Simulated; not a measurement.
**YP: how the settings move a single-point run**

Aim: see which settings change the result for YP, by how much, and at what cost. The cell is built on a prototype (CsCl type) and needn't be the phase found in nature.

Computed with an electronic-structure code (reference: DFT, HSE06, plane waves, PAW, unless a step's input says otherwise).

2 further runs of the same task are left out: 2 that didn't finish.

## Step 1: Starting point

Symmetry: Pm-3m, No. 221, cubic system. The conventional cell has a = 3.476 Å, b = 3.476 Å, c = 3.476 Å, α = 90.00°, β = 90.00°, γ = 90.00°. Around Y (site symmetry m-3m) lie 8 P at 3.01 Å. Around P (site symmetry m-3m) lie 8 Y at 3.01 Å.

Coordinates:

```cif
data_structure
_symmetry_space_group_name_H-M 'P 1'
_symmetry_Int_Tables_number 1
_cell_length_a 3.4761
_cell_length_b 3.4761
_cell_length_c 3.4761
_cell_angle_alpha 90.000
_cell_angle_beta 90.000
_cell_angle_gamma 90.000
_cell_volume 42.00
loop_
_atom_site_label
_atom_site_type_symbol
_atom_site_fract_x
_atom_site_fract_y
_atom_site_fract_z
_atom_site_occupancy
Y1 Y 0.00000 0.00000 0.00000 1
P1 P 0.50000 0.50000 0.50000 1
```

## Step 2: The reference run

File input.yaml:

```yaml
crystal:
  lattice:
    - [3.4760620265, 0.0, 0.0]
    - [0.0, 3.4760620265, 0.0]
    - [0.0, 0.0, 3.4760620265]
  atoms:
    - { symbol: "Y", position: [0.0, 0.0, 0.0] }
    - { symbol: P, position: [0.5, 0.5, 0.5] }
kpoints:
  mp_grid: { grid: [4, 4, 4] }
hamiltonian:
  xc: hse06
scf:
  occupations: { method: fermi_dirac, width: 0.02 }
  n_extra_bands: 4
output:
  forces: true
  stress: true
  eigenvalues: true
```

Command:

```bash
dft run input.yaml --threads 4 --pin off --max-ram 3686MiB --backend cpu --events-out ev --progress --plain --runs-dir out
```

The log of the run (excerpt; [...] marks lines left out):

```text
Warning: output.stress: scf.convergence.dr2_threshold = 1e-7 eV (the SCF's general default) is looser than the 2e-10 eV advised for a printed stress (1e-10 eV for each atom of the cell: 2). What an SCF threshold leaves in a stress goes as its square root, and in the free energy as the [...]
Warning: output.stress: scf.exx.energy_threshold = 1e-6 eV is looser than the 2e-8 eV advised for a stress under a hybrid functional (1e-8 eV for each atom of the cell: 2). Every SCF of the exchange loop can meet its threshold on dr2 while the loop round them stops early: no threshold on [...]
Warning: RAYON_NUM_THREADS=4 ignored (pool sized by the plan → 4); use --threads N
scf.n_extra_bands = 4 over 8 filled bands (N_el = 16.0): the run solves 12 bands
[...]
Pseudopotentials: kind: paw
Pseudopotential: Y, paw, valence charge 11, recommended cutoff 420 eV (normal), Y.paw
Pseudopotential: P, paw, valence charge 5, recommended cutoff 420 eV (normal), P.paw
Functional definition: HSE06
[...]
Crystal: 2 atoms, lattice volume = 42.001 Å³
Basis set: ecut = 420 eV, 799 PW (Γ), exchange–correlation on 48×48×48 points (8 copies of the dense FFT grid, shifted against one another)
Bands: 12, of which v1, the nominal top of the filled ones, is band 8 counted from 1 (7 counted from 0)
Symmetry: 48 space group operations
Space group: Pm-3m (ITA 221), of the structure as read, at distance tolerance 3.5e-5 Å
k-points: 10 of 64
[...]
SCF iter   1: F=—  HF=-4606.522802 eV  |F-HF|=—  |Δ(HF+E_count)|=         —  Δρ=1.81e-3  dr2=1.03e-3  ethr=1.77e-3  ⟨swp⟩=5.3  Hψ=476  notcnv=0
[...]
Frozen-core exchange: fock
[...]
SCF 2 stopped early in 5 iterations: F = -4609.576782 eV  dr2 = 1.95e-6
[...]
Frozen-core exchange: fock
[...]
SCF 6 stopped early in 10 iterations: F = -4609.576776 eV  dr2 = 3.27e-7
hybrid outer 1: dexx = +5.403e-4 eV, tail = 6.97e-7 eV
[...]
Frozen-core exchange: fock
[...]
SCF iter   2: F=-4609.576775 eV  HF=-4609.576775 eV  |F-HF|=1.00e-8  |Δ(HF+E_count)|=   1.49e-8  Δρ=3.56e-6  dr2=1.26e-8  ethr=7.47e-11  ⟨swp⟩=3.8  Hψ=262  notcnv=0
[...]
hybrid outer 2: dexx = +1.667e-8 eV, tail = 2.57e-8 eV, Δε = 5.29e-4 eV (about 2.37e-4 eV left of the loop's levels)
exact exchange: an outer loop of this run ended on a state whose frontier levels can be filled otherwise, and a further loop was made from that state with electrons moved between them. It converged no lower than the two loops' stops tell apart, in 12 SCF iterations, so its state is not used
hybrid SCF converged: 2 outer / 10 inner (+7 warm-up), last move |dexx| = 4.45e-7 eV, tail = 1.06e-8 eV
Stability not checked: this state was not tested for a lower state beside it, because the functional holds exact exchange (a hybrid, or Hartree-Fock), whose exchange loop this test does not read (fock_operator; see scf.lower_state_search)
Free energy (F): -4609.576775 eV
Frozen-core exchange: fock
[...]
E sigma→0 (E₀):  -4609.575798 eV
Entropy (-TS):   -0.001954 eV (-0.977 meV/atom)
Fermi energy:    11.073017 eV
[...]
--- Forces (eV/Å), atoms counted from 1 ---
  atom   1  Y     -0.00000000    -0.00000000     0.00000000
  atom   2  P      0.00000000     0.00000000    -0.00000000
[...]
--- Stress (GPa, compression-positive) ---
       -0.880735       0.000000       0.000000
        0.000000      -0.880735       0.000000
        0.000000       0.000000      -0.880735
  P = ⅓ Tr σ = -0.8807 GPa (-8.807 kbar)
--- Band table (eV; the first three rows and the last of 10) ---
  k-point 0: bands = ["-35.0598", "-13.5308", "-13.5308", "-13.5308", "-1.5906", "10.5246", "10.5246", "11.1198", "11.1198", "11.1198", "15.7537", "15.7537"]
[...]
```

Wall time 20 s (4 threads of Arm Neoverse N1, shared host); peak memory 0.61 GiB.

## Step 3: Changing settings: xc cam_b3lyp

Changes to input.yaml since step 2:

```diff
@@ -11,3 +11,3 @@
 hamiltonian:
-  xc: hse06
+  xc: cam_b3lyp
 scf:
```

Command:

```bash
dft run input.yaml --threads 4 --pin off --max-ram 3686MiB --backend cpu --events-out ev --progress --plain --runs-dir out
```

The log of the run (excerpt; [...] marks lines left out):

```text
Warning: output.stress: scf.convergence.dr2_threshold = 1e-7 eV (the SCF's general default) is looser than the 2e-10 eV advised for a printed stress (1e-10 eV for each atom of the cell: 2). What an SCF threshold leaves in a stress goes as its square root, and in the free energy as the [...]
Warning: output.stress: scf.exx.energy_threshold = 1e-6 eV is looser than the 2e-8 eV advised for a stress under a hybrid functional (1e-8 eV for each atom of the cell: 2). Every SCF of the exchange loop can meet its threshold on dr2 while the loop round them stops early: no threshold on [...]
Warning: RAYON_NUM_THREADS=4 ignored (pool sized by the plan → 4); use --threads N
scf.n_extra_bands = 4 over 8 filled bands (N_el = 16.0): the run solves 12 bands
[...]
Pseudopotentials: kind: paw
Pseudopotential: Y, paw, valence charge 11, recommended cutoff 420 eV (normal), Y.paw
Pseudopotential: P, paw, valence charge 5, recommended cutoff 420 eV (normal), P.paw
Functional definition: CAM-B3LYP
[...]
Crystal: 2 atoms, lattice volume = 42.001 Å³
Basis set: ecut = 420 eV, 799 PW (Γ), exchange–correlation on 48×48×48 points (8 copies of the dense FFT grid, shifted against one another)
[...]
SCF iter  11: F=-4625.924291 eV  HF=-4625.924291 eV  |F-HF|=9.43e-10  |Δ(HF+E_count)|=   1.08e-7  Δρ=1.88e-6  dr2=3.18e-9  ethr=1.00e-12  ⟨swp⟩=5.4  Hψ=372  notcnv=0
[...]
hybrid outer 3: dexx = +2.346e-5 eV, tail = 2.53e-8 eV, Δε = 2.61e-2 eV (about 3.82e-4 eV left of the loop's levels)
hybrid SCF converged: 3 outer / 22 inner (+10 warm-up), last move |dexx| = 2.35e-5 eV, tail = 2.53e-8 eV
Stability not checked: this state was not tested for a lower state beside it, because the functional holds exact exchange (a hybrid, or Hartree-Fock), whose exchange loop this test does not read (fock_operator; see scf.lower_state_search)
Free energy (F): -4625.924291 eV
Frozen-core exchange: fock
[...]
E sigma→0 (E₀):  -4625.923694 eV
Entropy (-TS):   -0.001196 eV (-0.598 meV/atom)
Fermi energy:    11.069489 eV
[...]
--- Forces (eV/Å), atoms counted from 1 ---
  atom   1  Y     -0.00000000     0.00000000    -0.00000000
  atom   2  P      0.00000000    -0.00000000     0.00000000
[...]
--- Stress (GPa, compression-positive) ---
        0.740783      -0.000000       0.000000
       -0.000000       0.740783       0.000000
        0.000000       0.000000       0.740783
  P = ⅓ Tr σ = 0.7408 GPa (7.408 kbar)
--- Band table (eV; the first three rows and the last of 10) ---
  k-point 0: bands = ["-37.1484", "-15.5605", "-15.5605", "-15.5605", "-3.5370", "10.6502", "10.6502", "11.0833", "11.0833", "11.0833", "17.3454", "17.3454"]
[...]
```

Run time: 11 s. Hardware: 4 threads of Arm Neoverse N1, shared host; peak memory 0.66 GiB.

Total energies don't compare across a change of functional; the pressure goes from -0.9 to 0.7 GPa. At this fixed cell a higher pressure means that this functional prefers a larger volume than the reference. Cost: 32 SCF cycles against 36, 11 s against 20 s.

## Step 4: Variant: exchange pbe, correlation pbe, coeff 0.75, omega 0.3

Changes to input.yaml since step 2:

```diff
@@ -11,3 +11,3 @@
 hamiltonian:
-  xc: hse06
+  xc: { exchange: pbe, correlation: pbe, exx: { coeff: 0.75, omega: 0.3 } }
 scf:
```

Command:

```bash
dft run input.yaml --threads 4 --pin off --max-ram 3686MiB --backend cpu --events-out ev --progress --plain --runs-dir out
```

The log of the run (excerpt; [...] marks lines left out):

```text
Warning: output.stress: scf.convergence.dr2_threshold = 1e-7 eV (the SCF's general default) is looser than the 2e-10 eV advised for a printed stress (1e-10 eV for each atom of the cell: 2). What an SCF threshold leaves in a stress goes as its square root, and in the free energy as the [...]
Warning: output.stress: scf.exx.energy_threshold = 1e-6 eV is looser than the 2e-8 eV advised for a stress under a hybrid functional (1e-8 eV for each atom of the cell: 2). Every SCF of the exchange loop can meet its threshold on dr2 while the loop round them stops early: no threshold on [...]
Warning: RAYON_NUM_THREADS=4 ignored (pool sized by the plan → 4); use --threads N
scf.n_extra_bands = 4 over 8 filled bands (N_el = 16.0): the run solves 12 bands
[...]
Pseudopotentials: kind: paw
Pseudopotential: Y, paw, valence charge 11, recommended cutoff 420 eV (normal), Y.paw
Pseudopotential: P, paw, valence charge 5, recommended cutoff 420 eV (normal), P.paw
Functional definition: unnamed
[...]
Crystal: 2 atoms, lattice volume = 42.001 Å³
Basis set: ecut = 420 eV, 799 PW (Γ), exchange–correlation on 48×48×48 points (8 copies of the dense FFT grid, shifted against one another)
[...]
hybrid outer 5: dexx = +4.809e-9 eV, tail = 2.56e-9 eV, Δε = 1.29e-4 eV (about 3.95e-5 eV left of the loop's levels), ΔF = 7.89e-30 eV/Å (tail inf)
hybrid SCF converged: 5 outer / 27 inner (+7 warm-up), last move |dexx| = 4.81e-9 eV, tail = 2.56e-9 eV
Stability not checked: this state was not tested for a lower state beside it, because the functional holds exact exchange (a hybrid, or Hartree-Fock), whose exchange loop this test does not read (fock_operator; see scf.lower_state_search)
Free energy (F): -4615.912452 eV
Frozen-core exchange: fock
[...]
E sigma→0 (E₀):  -4615.911855 eV
Entropy (-TS):   -0.001194 eV (-0.597 meV/atom)
Fermi energy:    11.161441 eV
[...]
--- Forces (eV/Å), atoms counted from 1 ---
  atom   1  Y     -0.00000000    -0.00000000     0.00000000
  atom   2  P      0.00000000    -0.00000000     0.00000000
[...]
--- Stress (GPa, compression-positive) ---
       -1.291788      -0.000000       0.000000
       -0.000000      -1.291788       0.000000
        0.000000       0.000000      -1.291788
  P = ⅓ Tr σ = -1.2918 GPa (-12.918 kbar)
--- Band table (eV; the first three rows and the last of 10) ---
  k-point 0: bands = ["-41.1724", "-17.0081", "-17.0081", "-17.0081", "-4.0983", "10.6476", "10.6476", "10.6476", "10.9687", "10.9687", "16.7136", "16.7136"]
[...]
```

Wall time 11 s (4 threads of Arm Neoverse N1, shared host); peak memory 0.62 GiB.

A change of functional puts the total energy on another scale; the pressure goes from -0.9 to -1.3 GPa. Cost: 34 SCF cycles against 36, 11 s against 20 s.

(Continued in part 2 of 2.)
